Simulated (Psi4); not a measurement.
# MP3/def2-SVP run of C2H3BFN (SMILES FB1C=NC1)

What is the vertical singlet–triplet gap of C2H3BFN at MP3/def2-SVP? 

Program for the calculation: Psi4 1.11.

1 further run of the same task is left out (set aside as unsound or not needed). Runs told in other sessions of the task aren't counted.

## Step 1: The system as given

C2H3BFN: 8 atoms, total charge 0, spin state singlet. As SMILES, `FB1C=NC1`. Geometry: relaxed at PBE0-D4/def2-TZVP.

Bond lengths: F1–B2 1.312 Å, B2–C3 1.553 Å, C3–N4 1.291 Å, B2–C5 1.580 Å, N4–C5 1.510 Å, C3–H6 1.087 Å, C5–H7 1.093 Å, C5–H8 1.090 Å. Some angles: F1–B2–C3 135.6°, F1–B2–C5 135.3°, C3–B2–C5 86.1°, B2–C3–N4 90.7°, C3–N4–C5 99.2°, B2–C5–N4 82.2°, B2–C3–H6 145.8°, N4–C3–H6 122.6°, B2–C5–H7 120.5°, B2–C5–H8 118.9°.

## Step 2: The energy at MP3/def2-SVP

Contents of c2h3bfn.xyz:

```xyz
8
C2H3BFN
F      0.213200    -1.007300     1.918400
B     -0.024100    -0.304800     0.836200
C      0.319000     1.128500     0.345800
N      0.303900     0.728600    -0.881200
C     -0.301700    -0.640600    -0.682300
H      0.656500     2.120900     0.633900
H      0.257100    -1.432700    -1.186200
H     -1.331600    -0.649700    -1.040300
```

Contents of job.py:

```python
import psi4

psi4.set_memory('2200 MB')
psi4.set_num_threads(1)
psi4.core.set_output_file('run.log', False)

with open('c2h3bfn.xyz') as f:
    atoms = ''.join(f.readlines()[2:])
molecule = psi4.geometry('0 1\n' + atoms + 'symmetry c1')

psi4.set_options({
    'basis': 'def2-SVP',
    'reference': 'rhf',
    'puream': True,
    'e_convergence': 1e-09,
    'd_convergence': 1e-08,
    'scf_type': 'pk',
    'num_frozen_docc': 5,
    'mp_type': 'conv',
})

e, wfn = psi4.energy("mp3", molecule=molecule, return_wfn=True)
print(f'total energy {e:.8f} hartree = {e * 27.211386:.5f} eV')
```

Run with:

```bash
python job.py
```

run.log:

```text
[...]
  Running in c1 symmetry.
[...]
  Nuclear repulsion =  145.302480494240513
[...]
  Multiplicity = 1
[...]
  Nalpha       = 18
  Nbeta        = 18
[...]
    Number of basis functions: 85
[...]
   @RHF iter   1:  -255.77723348239505   -6.91233e-01   4.24085e-03 DIIS/ADIIS
[...]
   @RHF iter  14:  -255.85036922948893   -4.74643e-12   5.96762e-09 DIIS
[...]
    Orbital Energies [Eh]
    ---------------------
    Doubly Occupied:
       1A    -26.313281     2A    -15.595976     3A    -11.268195
       4A    -11.251296     5A     -7.685216     6A     -1.608771
       7A     -1.258736     8A     -0.929357     9A     -0.812024
      10A     -0.754970    11A     -0.711662    12A     -0.702147
      13A     -0.693384    14A     -0.608561    15A     -0.579027
      16A     -0.473269    17A     -0.439664    18A     -0.408483
[...]
  @RHF Final Energy:  -255.85036922948893
   => Energetics <=
    Nuclear Repulsion Energy =            145.3024804942405126
    One-Electron Energy =                -638.1176606000805123
    Two-Electron Energy =                 236.9648108763510663
    Total Energy =                       -255.8503692294889333
[...]
 Multipole Moments:
 ------------------------------------------------------------------------------------
     Multipole            Electronic (a.u.)      Nuclear  (a.u.)        Total (a.u.)
 ------------------------------------------------------------------------------------
 L = 1.  Multiply by 2.5417464519 to convert [e a0] to [Debye]
 Dipole X            :          0.3642474           -0.6714293           -0.3071819
 Dipole Y            :         -1.4095621            1.3570595           -0.0525026
 Dipole Z            :          4.6814529           -4.4530754            0.2283774
 Magnitude           :                                                    0.3863593
[...]
	SCS-MP2 Total Energy (a.u.)        :  -256.51691416712782
	SOS-MP2 Total Energy (a.u.)        :  -256.50873635275480
[...]
	SOS-PI-MP2 Total Energy (a.u.)     :  -256.55937997762140
[...]
	MP2 Total Energy (a.u.)            :  -256.53326979587405
[...]
	SCS-MP3 Total Energy (a.u.)        :  -256.52192925320179
[...]
	MP3 Total Energy (a.u.)            :  -256.55333014016998
[...]
```

The script printed:

```text
total energy -256.55333014 hartree = -6981.17170 eV
```

Wall time 11 s (1 thread of Intel Xeon Platinum 8259CL at 2.50GHz (Skylake/Cascade Lake), shared host); peak memory 0.51 GiB.

## Step 3: The triplet, same level

Contents of c2h3bfn_ase.py:

```python
import numpy as np
from ase.calculators.psi4 import Psi4
from ase import Atoms

mol = Atoms(['F', 'B', 'C', 'N', 'C', 'H', 'H', 'H'], positions=[
    [0.213200, -1.007300, 1.918400],
    [-0.024100, -0.304800, 0.836200],
    [0.319000, 1.128500, 0.345800],
    [0.303900, 0.728600, -0.881200],
    [-0.301700, -0.640600, -0.682300],
    [0.656500, 2.120900, 0.633900],
    [0.257100, -1.432700, -1.186200],
    [-1.331600, -0.649700, -1.040300],
])
calc = Psi4(atoms=mol, method='mp3', basis='def2-SVP', memory='2200MB', num_threads=1, charge=0, multiplicity=3, label='calc', reference='uhf')
calc.psi4.set_options({'puream': True, 'e_convergence': 1e-09, 'd_convergence': 1e-08, 'scf_type': 'pk', 'num_frozen_docc': 5, 'maxiter': 100, 'mp_type': 'conv'})
mol.calc = calc

print(f'energy: {mol.get_potential_energy():.6f} eV')
```

Run with:

```bash
python c2h3bfn_ase.py
```

calc.dat:

```text
[...]
  Running in c1 symmetry.
[...]
  Nuclear repulsion =  145.302480494240513
[...]
  Multiplicity = 3
[...]
  Nalpha       = 19
  Nbeta        = 17
[...]
    Number of basis functions: 85
[...]
   @UHF iter   1:  -255.66182818734706   -5.75828e-01   4.37890e-03 DIIS/ADIIS
[...]
   @UHF iter  23:  -255.75760884775434   -3.49587e-12   6.53772e-09 DIIS
[...]
   @S^2 Observed:                2.018948995E+00
[...]
    Orbital Energies [Eh]
    ---------------------
    Alpha Occupied:
       1A    -26.296002     2A    -15.636389     3A    -11.275428
       4A    -11.244753     5A     -7.668792     6A     -1.593852
       7A     -1.305271     8A     -0.946747     9A     -0.856508
      10A     -0.765578    11A     -0.723129    12A     -0.696313
      13A     -0.692279    14A     -0.656368    15A     -0.604337
      16A     -0.520788    17A     -0.504141    18A     -0.469816
      19A     -0.272953
    Alpha Virtual:
      20A      0.154838    21A      0.183748    22A      0.231056
      23A      0.236331    24A      0.257243    25A      0.260623
[...]
  @UHF Final Energy:  -255.75760884775434
   => Energetics <=
    Nuclear Repulsion Energy =            145.3024804942405126
    One-Electron Energy =                -638.0717864330839575
    Two-Electron Energy =                 237.0116970910891041
    Total Energy =                       -255.7576088477543408
  UHF NO Occupations:
  HONO-2 :   17  A 1.9952827
  HONO-1 :   18  A 1.0000000
  HONO-0 :   19  A 1.0000000
  LUNO+0 :   20  A 0.0047173
  LUNO+1 :   21  A 0.0025670
[...]
 Multipole Moments:
 ------------------------------------------------------------------------------------
     Multipole            Electronic (a.u.)      Nuclear  (a.u.)        Total (a.u.)
 ------------------------------------------------------------------------------------
 L = 1.  Multiply by 2.5417464519 to convert [e a0] to [Debye]
 Dipole X            :          0.3653576           -0.6714293           -0.3060717
 Dipole Y            :         -1.3558891            1.3570595            0.0011703
 Dipole Z            :          3.8710660           -4.4530754           -0.5820094
 Magnitude           :                                                    0.6575836
[...]
	SCS-MP2 Total Energy (a.u.)        :  -256.38654264529907
	SOS-MP2 Total Energy (a.u.)        :  -256.37727225220118
[...]
	SOS-PI-MP2 Total Energy (a.u.)     :  -256.42493866792785
[...]
	MP2 Total Energy (a.u.)            :  -256.40508343149480
[...]
	SCS-MP3 Total Energy (a.u.)        :  -256.39356956563978
[...]
	MP3 Total Energy (a.u.)            :  -256.43319111285757
[...]
```

Standard output:

```text
energy: -6977.902553 eV
```

Run time: 17 s. Hardware: 1 thread of Intel Xeon Platinum 8259CL at 2.50GHz (Skylake/Cascade Lake), shared host; peak memory 0.57 GiB.

## Step 4: Outcome

At MP3/def2-SVP, 5 core orbitals frozen:

| quantity | value |
| --- | --- |
| singlet: total energy | -256.55333 Eh |
| singlet: HOMO energy (Hartree–Fock orbitals) | -11.12 eV |
| singlet: LUMO energy (Hartree–Fock orbitals) | 2.44 eV |
| singlet: HOMO–LUMO gap (Hartree–Fock orbitals) | 13.56 eV |
| singlet: correlation energy (5 core orbitals frozen) | -703.0 mEh |
| triplet: total energy | -256.43319 Eh |
| triplet: HOMO energy (Hartree–Fock orbitals) (highest over α and β) | -7.43 eV |
| triplet: LUMO energy (Hartree–Fock orbitals) (lowest over α and β) | 0.83 eV |
| triplet: correlation energy (5 core orbitals frozen) | -675.6 mEh |
| triplet: ⟨S²⟩ of the reference determinant | 2.019 |
| vertical energy of the triplet above the singlet | 3.269 eV |

In words: At this shape the triplet lies 3.27 eV (75 kcal/mol) above the singlet.
